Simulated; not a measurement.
# GeH2Cl2 (dichlorogermane): B3LYP/def2-SVPD

What is the vertical electron affinity of GeH2Cl2 (dichlorogermane) at B3LYP/def2-SVPD? 

The results are computed with an electronic-structure code.

38 further runs of the same task are left out: 2 that didn't finish, 36 set aside as unsound or not needed. Runs told in other sessions of the task aren't counted.

## 1. The molecule

GeH2Cl2: 5 atoms, total charge 0, spin state singlet. As SMILES, `[Cl][GeH2][Cl]`. The shape is that of a PBE0-D4/def2-TZVP optimisation.

Bond lengths: Cl1–Ge2 2.140 Å, Ge2–Cl3 2.140 Å, Ge2–H4 1.528 Å, Ge2–H5 1.528 Å. Angles: Cl1–Ge2–Cl3 108.2°, Cl1–Ge2–H4 108.2°, Cl1–Ge2–H5 108.2°, Cl3–Ge2–H4 108.2°, Cl3–Ge2–H5 108.2°, H4–Ge2–H5 115.8°.

## 2. A single-point energy at B3LYP/def2-SVPD

File input.yaml:

```yaml
crystal:
  periodic: [false, false, false]
  atoms:
    - {symbol: Cl, position_ang: [-1.771500, -0.157700, 0.977200]}
    - {symbol: Ge, position_ang: [0.027400, 0.080300, -0.156400]}
    - {symbol: Cl, position_ang: [1.579400, -1.030200, 0.811000]}
    - {symbol: H, position_ang: [-0.198900, -0.525000, -1.541400]}
    - {symbol: H, position_ang: [0.413600, 1.558900, -0.131900]}
basis:
  gaussian: {orbitals: def2-SVPD}
accuracy: high
hamiltonian: {xc: {name: B3LYP}}
output: {orbitals: {seedname: orbitals}}
```

Command:

```bash
dft run input.yaml --threads 1 --pin off --max-ram 3480MiB --events-out events.jsonl --progress --plain --runs-dir runs
```

Standard output:

```text
Warning: RAYON_NUM_THREADS=1 ignored (pool sized by the plan → 1); use --threads N
Functional definition: B3LYP
  name "B3LYP"
  parameter a0 = 0.2
  parameter ax = 0.72
  parameter ac = 0.81
  exchange = (1 - a0 - ax)*slater_x + ax*b88_x + a0*exact_x
  correlation = (1 - ac)*vwn_rpa_c + ac*lyp_c
2033 factors; integrals over basis functions are off by at most 4.6e-9 eV
mean field evaluation 1: about -81584.7240 eV, gradient 2.4e1 eV
mean field evaluation 2: about -81584.2072 eV, gradient 3.0e1 eV
mean field evaluation 4: about -81585.6747 eV, gradient 5.9e-1 eV
mean field evaluation 8: about -81585.7298 eV, gradient 3.1e-2 eV
mean field evaluation 16: about -81585.7298 eV, gradient 2.8e-6 eV
mean field -81585.72978710 eV, -2998.2202688820 hartree, gradient 4.2e-8 eV, S^2 0.000000; 0 other end points of the search recorded, 0 dependent functions left out
reference -81585.72982329 eV, -2998.2202702120 hartree; 34, 34 occupied and 74, 74 virtual orbitals, 2033 factors
Total energy: -81585.72982329 eV, -2998.2202702120 hartree
```

Run time: 11 s. Hardware: 1 thread of Arm Neoverse V1, shared host; peak memory 0.4 GiB.

## 3. The doublet anion

File run.yaml:

```yaml
crystal:
  periodic: [false, false, false]
  atoms:
    - {symbol: Cl, position_ang: [-1.771500, -0.157700, 0.977200]}
    - {symbol: Ge, position_ang: [0.027400, 0.080300, -0.156400]}
    - {symbol: Cl, position_ang: [1.579400, -1.030200, 0.811000]}
    - {symbol: H, position_ang: [-0.198900, -0.525000, -1.541400]}
    - {symbol: H, position_ang: [0.413600, 1.558900, -0.131900]}
basis:
  gaussian:
    orbitals: def2-SVPD
magnetization:
  spin_polarized: true
  initial_magnetization: 1
output: {orbitals: {seedname: orbitals}}
total_charge: -1
hamiltonian:
  xc: {name: B3LYP}
accuracy: high
```

Command:

```bash
dft run run.yaml --threads 1 --pin off --max-ram 3480MiB --events-out events.jsonl --progress --plain --runs-dir runs
```

Standard output:

```text
Warning: RAYON_NUM_THREADS=1 ignored (pool sized by the plan → 1); use --threads N
Functional definition: B3LYP
  name "B3LYP"
  parameter a0 = 0.2
  parameter ax = 0.72
  parameter ac = 0.81
  exchange = (1 - a0 - ax)*slater_x + ax*b88_x + a0*exact_x
  correlation = (1 - ac)*vwn_rpa_c + ac*lyp_c
2033 factors; integrals over basis functions are off by at most 4.6e-9 eV
mean field evaluation 1: about -81583.7116 eV, gradient 1.8e1 eV
mean field evaluation 2: about -81582.9325 eV, gradient 2.4e1 eV
mean field evaluation 4: about -81585.1150 eV, gradient 4.9e-1 eV
mean field evaluation 8: about -81585.1799 eV, gradient 9.7e-2 eV
mean field evaluation 16: about -81585.1806 eV, gradient 8.4e-4 eV
mean field evaluation 32: about -81584.2170 eV, gradient 5.1e0 eV
mean field -81585.18062240 eV, -2998.2000874516 hartree, gradient 4.9e-8 eV, S^2 0.751011; 6 other end points of the search recorded, 0 dependent functions left out
reference -81585.18065394 eV, -2998.2000886105 hartree; 35, 34 occupied and 73, 74 virtual orbitals, 2033 factors
Total energy: -81585.18065394 eV, -2998.2000886105 hartree
```

Run time: 34 s. Hardware: 1 thread of Arm Neoverse V1, shared host; peak memory 0.58 GiB.

## 4. Summary of results

At B3LYP/def2-SVPD:

| quantity | value |
| --- | --- |
| singlet GeH2Cl2: total energy | -2998.22027 Eh |
| singlet GeH2Cl2: HOMO energy | -8.84 eV |
| singlet GeH2Cl2: LUMO energy | -1.27 eV |
| singlet GeH2Cl2: HOMO–LUMO gap | 7.57 eV |
| doublet anion: total energy | -2998.20009 Eh |
| doublet anion: HOMO energy (highest over α and β) | 2.27 eV |
| doublet anion: LUMO energy (lowest over α and β) | 3.69 eV |
| doublet anion: ⟨S²⟩ | 0.751 |
| vertical electron affinity (to the doublet anion) | -0.549 eV |

What this shows: The anion lies 0.55 eV (53.0 kJ/mol) above the neutral: the electron isn't bound at this level, and such a value depends on the basis. The HOMO (doublet anion) lies at positive energy, 2.27 eV, from the functional's self-interaction, a short basis or an electron that isn't bound; only total energies against the neutral tell.
